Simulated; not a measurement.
**CH₃FGeO with the probe K+: a probe moved round a molecule**

Aim: map the energy of CH₃FGeO (SMILES C[O][Ge][F]) with the probe K+ over two coordinates, and find its wells, ridges and stiffness.

Program: an electronic-structure code. Level of theory: RKS PBE-D4/def2-SVP. These are calculated values, not measurements.

**1. Starting geometry**

SMILES `C[O][Ge][F]`, 7 atoms, charge 0, spin multiplicity 1.

Atoms are counted from 1 here; the program's logs count them from 0.

Bond lengths: C1–O2 1.420 Å, C1–H5 1.111 Å, C1–H6 1.112 Å, C1–H7 1.112 Å, O2–Ge3 1.798 Å, Ge3–F4 1.790 Å. Angles: O2–C1–H5 112.4°, O2–C1–H6 109.5°, O2–C1–H7 109.5°, H5–C1–H6 108.8°, H5–C1–H7 109.0°, H6–C1–H7 107.6°, C1–O2–Ge3 126.8°, O2–Ge3–F4 98.5°.

Coordinates:

```tsv
atom	x (Å)	y (Å)	z (Å)
C1	-0.5018	0.4927	0.3872
O2	0.4094	0.6505	-0.6909
Ge3	1.4592	-0.6208	-1.4093
F4	0.9580	-1.9947	-0.3767
H5	-0.5392	-0.5536	0.7592
H6	-0.2048	1.1602	1.2251
H7	-1.5194	0.7975	0.0596
```

This geometry comes from a loose relaxation at PBE in a small basis, which is not shown.

**2. The minimum at this level**

File input.yaml:

```yaml
crystal:
  periodic: [false, false, false]
  atoms:
    - { symbol: C, position_ang: [-0.501785, 0.492738, 0.387247] }
    - { symbol: O, position_ang: [0.409372, 0.650493, -0.690851] }
    - { symbol: Ge, position_ang: [1.459193, -0.620781, -1.409311] }
    - { symbol: F, position_ang: [0.957983, -1.994651, -0.376669] }
    - { symbol: H, position_ang: [-0.539196, -0.553602, 0.759244] }
    - { symbol: H, position_ang: [-0.204791, 1.160172, 1.225119] }
    - { symbol: H, position_ang: [-1.519376, 0.797532, 0.059621] }
basis:
  gaussian: { orbitals: def2-SVP }
hamiltonian:
  xc: pbe
  dispersion: d4
output:
  forces: true
relax:
  f_tol: 0.003
  max_steps: 120
```

On the command line:

```sh
$ dft run input.yaml --threads 1 --pin off --max-ram 2560MiB --backend cpu --events-out ev --progress --plain --runs-dir out
```

The program printed:

```text
Warning: RAYON_NUM_THREADS=1 ignored (pool sized by the plan → 1); use --threads N
The last accepted step is kept in <dir> (removed where the run ends without a failure and the disk answers)
Engine: dft, aarch64-unknown-linux-gnu
Functional definition: PBE
  parameter kappa = 0.804
  parameter beta = 0.06672455060314922
  exchange = pbe_x(kappa = kappa, mu = beta*pi^2/3)
  correlation = pbe_c(beta = beta)
974 factors; their error is unknown
mean field evaluation 1: about -62334.5419 eV, gradient 6.6e1 eV
mean field evaluation 2: about -62255.0669 eV, gradient 1.9e2 eV
mean field evaluation 4: about -62342.5543 eV, gradient 1.8e1 eV
mean field evaluation 8: about -62343.1692 eV, gradient 1.2e-1 eV
mean field evaluation 16: about -62343.1065 eV, gradient 1.5e-4 eV
mean field -62343.10654142 eV, -2291.0669077217 hartree, gradient 4.6e-5 eV, S^2 0.000000; 0 other end points of the search recorded, 0 dependent functions left out
the calculation of the forces begins
reference -62343.10657146 eV, -2291.0669088258 hartree; 29, 29 occupied and 60, 60 virtual orbitals, 974 factors
relax step   1: F+E_penalty+E_count = -62343.22876320 eV  Δ(F+E_penalty+E_count) = +0.000e0 eV  max|allowed force component| = 2.492e-2 eV/Å  Δτ_max = 0.0000 Å  (27 SCF iters, accepted)
these checks for a lower state are left out or cut short: starts, cluster_reference, orbital_swaps, neighbouring_geometries, increment
974 factors; their error is unknown
mean field -62343.10669623 eV, -2291.0669134109 hartree, gradient 1.3e-5 eV, S^2 0.000000; 0 other end points of the search recorded, 0 dependent functions left out
the calculation of the forces begins
reference -62343.10672627 eV, -2291.0669145150 hartree; 29, 29 occupied and 60, 60 virtual orbitals, 974 factors
relax step   2: F+E_penalty+E_count = -62343.22886039 eV  Δ(F+E_penalty+E_count) = -9.719e-5 eV  max|allowed force component| = 1.232e-2 eV/Å  Δτ_max = 0.0067 Å  (30 SCF iters, accepted)
these checks for a lower state are left out or cut short: starts, cluster_reference, orbital_swaps, neighbouring_geometries, increment
974 factors; their error is unknown
mean field evaluation 32: about -62343.1067 eV, gradient 1.3e-5 eV
mean field -62343.10673773 eV, -2291.0669149359 hartree, gradient 1.3e-5 eV, S^2 0.000000; 0 other end points of the search recorded, 0 dependent functions left out
the calculation of the forces begins
reference -62343.10676777 eV, -2291.0669160401 hartree; 29, 29 occupied and 60, 60 virtual orbitals, 974 factors
relax step   3: F+E_penalty+E_count = -62343.22889241 eV  Δ(F+E_penalty+E_count) = -3.202e-5 eV  max|allowed force component| = 7.039e-3 eV/Å  Δτ_max = 0.0055 Å  (31 SCF iters, accepted)
these checks for a lower state are left out or cut short: starts, cluster_reference, orbital_swaps, neighbouring_geometries, increment
974 factors; their error is unknown
mean field -62343.10675974 eV, -2291.0669157450 hartree, gradient 2.5e-5 eV, S^2 0.000000; 0 other end points of the search recorded, 0 dependent functions left out
the calculation of the forces begins
reference -62343.10678979 eV, -2291.0669168493 hartree; 29, 29 occupied and 60, 60 virtual orbitals, 974 factors
relax step   4: F+E_penalty+E_count = -62343.22890892 eV  Δ(F+E_penalty+E_count) = -1.651e-5 eV  max|allowed force component| = 6.135e-3 eV/Å  Δτ_max = 0.0048 Å  (23 SCF iters, accepted)
these checks for a lower state are left out or cut short: starts, cluster_reference, orbital_swaps, neighbouring_geometries, increment
974 factors; their error is unknown
mean field -62343.10609080 eV, -2291.0668911618 hartree, gradient 1.4e-5 eV, S^2 0.000000; 0 other end points of the search recorded, 0 dependent functions left out
the calculation of the forces begins
reference -62343.10612087 eV, -2291.0668922668 hartree; 29, 29 occupied and 60, 60 virtual orbitals, 974 factors
relax step   5: F+E_penalty+E_count = -62343.22825456 eV  Δ(F+E_penalty+E_count) = +6.544e-4 eV  max|allowed force component| = 1.063e-1 eV/Å  Δτ_max = 0.0132 Å  (29 SCF iters, rejected (line search))
these checks for a lower state are left out or cut short: starts, cluster_reference, orbital_swaps, neighbouring_geometries, increment
974 factors; their error is unknown
mean field -62343.10677108 eV, -2291.0669161617 hartree, gradient 1.3e-5 eV, S^2 0.000000; 0 other end points of the search recorded, 0 dependent functions left out
the calculation of the forces begins
reference -62343.10680113 eV, -2291.0669172661 hartree; 29, 29 occupied and 60, 60 virtual orbitals, 974 factors
relax step   6: F+E_penalty+E_count = -62343.22892675 eV  Δ(F+E_penalty+E_count) = -1.783e-5 eV  max|allowed force component| = 3.809e-4 eV/Å  Δτ_max = 0.0045 Å  (31 SCF iters, accepted)
these checks for a lower state are left out or cut short: starts, cluster_reference, orbital_swaps, neighbouring_geometries, increment
974 factors; their error is unknown
mean field -62343.10677698 eV, -2291.0669163785 hartree, gradient 1.3e-5 eV, S^2 0.000000; 0 other end points of the search recorded, 0 dependent functions left out
the calculation of the forces begins
reference -62343.10680703 eV, -2291.0669174829 hartree; 29, 29 occupied and 60, 60 virtual orbitals, 974 factors
relax step   7: F+E_penalty+E_count = -62343.22893201 eV  Δ(F+E_penalty+E_count) = -5.265e-6 eV  max|allowed force component| = 1.629e-3 eV/Å  Δτ_max = 0.0056 Å  (31 SCF iters, accepted)
974 factors; their error is unknown
mean field evaluation 64: about -62338.4518 eV, gradient 5.0e1 eV
mean field -62343.10677698 eV, -2291.0669163784 hartree, gradient 1.3e-5 eV, S^2 0.000000; 1 other end points of the search recorded, 0 dependent functions left out
the calculation of the forces begins
reference -62343.10680703 eV, -2291.0669174829 hartree; 29, 29 occupied and 60, 60 virtual orbitals, 974 factors
Total energy: -62343.22896206 eV, -2291.0714065975 hartree
Atom 0 at    -0.500267     0.494867     0.390953 Å, force     0.000619     0.000566    -0.000789 eV/Å
Atom 1 at     0.418533     0.652145    -0.681281 Å, force    -0.001474     0.000714     0.000908 eV/Å
Atom 2 at     1.457327    -0.621606    -1.411469 Å, force     0.000683    -0.001629    -0.000127 eV/Å
Atom 3 at     0.949363    -2.001778    -0.388898 Å, force     0.000069     0.000750    -0.000427 eV/Å
Atom 4 at    -0.528656    -0.549140     0.768551 Å, force    -0.000026     0.000116     0.000031 eV/Å
Atom 5 at    -0.216286     1.173089     1.224720 Å, force    -0.000219    -0.000204     0.000333 eV/Å
Atom 6 at    -1.518614     0.784325     0.051824 Å, force     0.000349    -0.000314     0.000072 eV/Å
Dipole moment:    -0.022351     0.130783    -0.018671 e Å
```

Run time: 20 s. Hardware: 1 thread of Arm Neoverse V2, shared host; peak memory 0.14 GiB.

The steps of the relaxation:

```tsv
step	energy from step 1 (eV)	largest force component (eV/Å)
1	0.0000	0.0249
2	-0.0001	0.0123
3	-0.0001	0.0070
4	-0.0001	0.0061
5	0.0005	0.1063
6	-0.0002	0.0004
7	-0.0002	0.0016
```

Close pairs (by a distance rule), those that changed most:

```tsv
bond	before (Å)	after (Å)	change (Å)
Ge3–F4	1.790	1.791	+0.001
C1–H5	1.111	1.111	-0.001
C1–O2	1.420	1.421	+0.000
O2–Ge3	1.798	1.799	+0.000
C1–H7	1.112	1.112	+0.000
C1–H6	1.112	1.112	+0.000
```

**3. Reference: K+ by itself, as typed**

File input.yaml:

```yaml
crystal:
  periodic: [false, false, false]
  atoms:
    - { symbol: K, position_ang: [0.0, 0.0, 0.0] }
total_charge: 1
basis:
  gaussian: { orbitals: def2-SVP }
hamiltonian:
  xc: pbe
```

On the command line:

```sh
$ dft run input.yaml --threads 1 --pin off --max-ram 2560MiB --backend cpu --events-out ev --progress --plain --runs-dir out
```

The program printed:

```text
Warning: RAYON_NUM_THREADS=1 ignored (pool sized by the plan → 1); use --threads N
[... 6 set-up lines as earlier in the session ...]
231 factors; their error is unknown
mean field evaluation 1: about -16311.8972 eV, gradient 4.8e-2 eV
mean field evaluation 2: about -16311.8610 eV, gradient 7.0e-2 eV
mean field evaluation 4: about -16311.8611 eV, gradient 6.8e-5 eV
mean field evaluation 8: about -16311.8611 eV, gradient 2.0e-6 eV
mean field -16311.86105162 eV, -599.4498370704 hartree, gradient 2.0e-6 eV, S^2 0.000000; 0 other end points of the search recorded, 0 dependent functions left out
reference -16311.86106573 eV, -599.4498375890 hartree; 9, 9 occupied and 15, 15 virtual orbitals, 231 factors
Total energy: -16311.86106573 eV, -599.4498375890 hartree
```

It took 0.32 s on 1 thread of Arm Neoverse V2, shared host; peak memory 0.075 GiB.

**4. Setting up the map**

The probe is moved over a plane parallel to the molecule's main plane, 3.60 Å above it (x and y are the axes of that plane, centred on the molecule).

- x of the probe's K atom: 19 values from −3.51 to 3.51 Å
- y of the probe's K atom: 15 values from −2.73 to 2.73 Å

Nothing else is relaxed (molecule and probe rigid). Energies count from molecule and probe far apart, each relaxed in its own basis (no counterpoise correction). Points are written as (first, second).

The probe K+ moves over a plane: parallel to the molecule's main plane, 3.60 Å above it. The molecule is turned into the frame of its main axes, as the inputs below show.

Of the runs on the grid, 3 are shown in the steps below; the others differ only in the two coordinates.

[end of part 1 of 2]
